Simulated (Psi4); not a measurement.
# InHIF (SMILES [F][InH][I]): MP3/def2-SVPD (core potential)

Aim: the vertical ionisation energy of InHIF at MP3/def2-SVPD (core potential), from 2 runs. 

The results are computed with Psi4 1.11.

3 further runs of the same task are left out: 3 set aside as unsound or not needed.

## (1) Starting point

InHIF has 4 atoms, charge 0, and is taken as a singlet. As SMILES, `[F][InH][I]`. The shape is that of a PBE0-D4/def2-TZVP optimisation.

Bond lengths: F1–In2 1.945 Å, In2–I3 2.630 Å, In2–H4 1.696 Å. Angles: F1–In2–I3 110.8°, F1–In2–H4 118.7°, I3–In2–H4 130.5°.

## (2) The energy at MP3/def2-SVPD (core potential)

Contents of calc.py:

```python
import psi4

psi4.set_memory('1600 MB')
psi4.set_num_threads(1)
psi4.set_output_file('psi4.out', False)

mol = psi4.geometry("""
F
In 1 1.944561
I 2 2.630166 1 110.79483
H 2 1.696498 1 118.66109 3 179.99401
units angstrom
symmetry c1
""")

options = {'basis': 'def2-SVPD', 'puream': True, 'e_convergence': 1e-09, 'd_convergence': 1e-08, 'scf_type': 'pk', 'num_frozen_docc': 9, 'mp_type': 'conv'}
psi4.set_options(options)

energy_value = psi4.energy("mp3", molecule=mol)
print(f'total energy {energy_value:.8f} hartree = {energy_value * 27.211386:.5f} eV')
```

On the command line:

```bash
python calc.py
```

psi4.out:

```text
[...]
    !!!  WARNING: ECP capability is in beta. Please check occupations closely.  !!!
[...]
  Running in c1 symmetry.
[...]
  Nuclear repulsion =  199.932423590878500
[...]
  Multiplicity = 1
[...]
  Nalpha       = 28
  Nbeta        = 28
[...]
    Number of basis functions: 98
[...]
   @RHF iter   1:  -585.57812837725510   -3.48329e+00   7.76022e-03 ADIIS/DIIS
[...]
   @RHF iter  12:  -585.88609586508983   -2.16005e-12   2.16404e-09 DIIS
[...]
    Orbital Energies [Eh]
    ---------------------
    Doubly Occupied:
       1A    -26.224345     2A     -7.741667     3A     -5.595226
       4A     -5.587831     5A     -5.586878     6A     -5.445321
       7A     -3.706692     8A     -3.700669     9A     -3.697725
      10A     -2.289945    11A     -2.287042    12A     -2.286039
      13A     -2.278611    14A     -2.278582    15A     -1.469700
      16A     -1.095186    17A     -1.090412    18A     -1.087262
      19A     -1.086853    20A     -1.082025    21A     -0.892121
      22A     -0.624578    23A     -0.585980    24A     -0.581018
      25A     -0.516919    26A     -0.432119    27A     -0.389961
      28A     -0.385039
[...]
  @RHF Final Energy:  -585.88609586508983
   => Energetics <=
    Nuclear Repulsion Energy =            199.9324235908784999
    One-Electron Energy =               -1391.5855501760033803
    Two-Electron Energy =                 605.7670307200351090
    Total Energy =                       -585.8860958650898283
[...]
 Multipole Moments:
 ------------------------------------------------------------------------------------
     Multipole            Electronic (a.u.)      Nuclear  (a.u.)        Total (a.u.)
 ------------------------------------------------------------------------------------
 L = 1.  Multiply by 2.5417464519 to convert [e a0] to [Debye]
 Dipole X            :         -0.0003106            0.0002307           -0.0000799
 Dipole Y            :        -11.6008458           12.1680373            0.5671916
 Dipole Z            :         21.7059853          -20.7164643            0.9895209
 Magnitude           :                                                    1.1405516
[...]
	SCS-MP2 Total Energy (a.u.)        :  -586.28340573993819
	SOS-MP2 Total Energy (a.u.)        :  -586.27376961944776
[...]
	SOS-PI-MP2 Total Energy (a.u.)     :  -586.30359067747531
[...]
	MP2 Total Energy (a.u.)            :  -586.30267798091916
[...]
	SCS-MP3 Total Energy (a.u.)        :  -586.28536767255400
[...]
	MP3 Total Energy (a.u.)            :  -586.31052571138241
[...]
```

On the terminal:

```text
total energy -586.31052571 hartree = -15954.32203 eV
```

Wall time 12 s (1 thread of Intel Xeon Platinum 8488C (Sapphire Rapids), shared host); peak memory 0.73 GiB.

## (3) The doublet cation at the same level

Contents of calc.inp:

```
memory 1600 MB

molecule {
  1 2
  F     -1.651000    -0.135900     0.924700
  In    -0.066200     0.157700    -0.163200
  I      1.913800    -1.377100     0.637900
  H     -0.141100     1.295000    -1.419800
  units angstrom
  symmetry c1
}

set {
  basis def2-SVPD
  reference uhf
  puream true
  e_convergence 1e-09
  d_convergence 1e-08
  scf_type pk
  num_frozen_docc 9
  maxiter 200
  mp_type conv
}

energy("mp3")
print_variables()
```

On the command line:

```bash
psi4 -i calc.inp -o calc.out -n 1
```

calc.out:

```text
[...]
    !!!  WARNING: ECP capability is in beta. Please check occupations closely.  !!!
[...]
  Running in c1 symmetry.
[...]
  Nuclear repulsion =  199.932424493150819
[...]
  Multiplicity = 2
[...]
  Nalpha       = 28
  Nbeta        = 27
[...]
    Number of basis functions: 98
[...]
   @UHF iter   1:  -585.14142160702318   -3.11398e+00   7.69397e-03 DIIS/ADIIS
[...]
   @UHF iter  27:  -585.54172524537387   -1.15961e-11   6.30855e-09 DIIS
[...]
   @S^2 Observed:                7.577179305E-01
[...]
    Orbital Energies [Eh]
    ---------------------
    Alpha Occupied:
       1A    -26.390061     2A     -8.048652     3A     -5.910970
       4A     -5.892752     5A     -5.885605     6A     -5.640376
       7A     -3.900386     8A     -3.897304     9A     -3.891455
      10A     -2.601686    11A     -2.598637    12A     -2.591531
      13A     -2.578533    14A     -2.578215    15A     -1.631998
      16A     -1.297098    17A     -1.285459    18A     -1.282144
      19A     -1.279177    20A     -1.274740    21A     -1.202739
      22A     -0.800304    23A     -0.750175    24A     -0.741842
      25A     -0.730897    26A     -0.706993    27A     -0.666788
      28A     -0.649729
    Alpha Virtual:
[...]
  @UHF Final Energy:  -585.54172524537387
   => Energetics <=
    Nuclear Repulsion Energy =            199.9324244931508190
    One-Electron Energy =               -1378.4672920388027251
    Two-Electron Energy =                 592.9931423002780093
    Total Energy =                       -585.5417252453738683
  UHF NO Occupations:
  HONO-2 :   26  A 1.9995953
  HONO-1 :   27  A 1.9967600
[...]
 Multipole Moments:
 ------------------------------------------------------------------------------------
     Multipole            Electronic (a.u.)      Nuclear  (a.u.)        Total (a.u.)
 ------------------------------------------------------------------------------------
 L = 1.  Multiply by 2.5417464519 to convert [e a0] to [Debye]
 Dipole X            :         24.6985873          -22.9162158            1.7823715
 Dipole Y            :         -5.3638359            5.1649268           -0.1989092
 Dipole Z            :         -5.6625333            5.0402084           -0.6223248
 Magnitude           :                                                    1.8983417
[...]
	SCS-MP2 Total Energy (a.u.)        :  -585.91488284779348
	SOS-MP2 Total Energy (a.u.)        :  -585.90674662695994
[...]
	SOS-PI-MP2 Total Energy (a.u.)     :  -585.93482519477425
[...]
	MP2 Total Energy (a.u.)            :  -585.93115528946066
[...]
	SCS-MP3 Total Energy (a.u.)        :  -585.91733687445026
[...]
	MP3 Total Energy (a.u.)            :  -585.94097139608778
[...]
```

Run time: 23 s. Hardware: 1 thread of Intel Xeon Platinum 8488C (Sapphire Rapids), shared host; peak memory 0.74 GiB.

## (4) Summary of results

Level: MP3/def2-SVPD (core potential), 9 core orbitals frozen.

| quantity | value |
| --- | --- |
| singlet InHIF: total energy | -586.31053 Eh |
| singlet InHIF: HOMO energy (Hartree–Fock orbitals) | -10.48 eV |
| singlet InHIF: LUMO energy (Hartree–Fock orbitals) | 0.51 eV |
| singlet InHIF: HOMO–LUMO gap (Hartree–Fock orbitals) | 10.98 eV |
| singlet InHIF: correlation energy (9 core orbitals frozen) | -424.4 mEh |
| doublet cation: total energy | -585.94097 Eh |
| doublet cation: HOMO energy (Hartree–Fock orbitals) (highest over α and β) | -17.55 eV |
| doublet cation: LUMO energy (Hartree–Fock orbitals) (lowest over α and β) | -8.39 eV |
| doublet cation: correlation energy (9 core orbitals frozen) | -399.2 mEh |
| doublet cation: ⟨S²⟩ of the reference determinant | 0.758 |
| vertical ionisation energy (to the doublet cation) | 10.056 eV |

**Reading.** The vertical ionisation energy comes to 10.06 eV (232 kcal/mol).
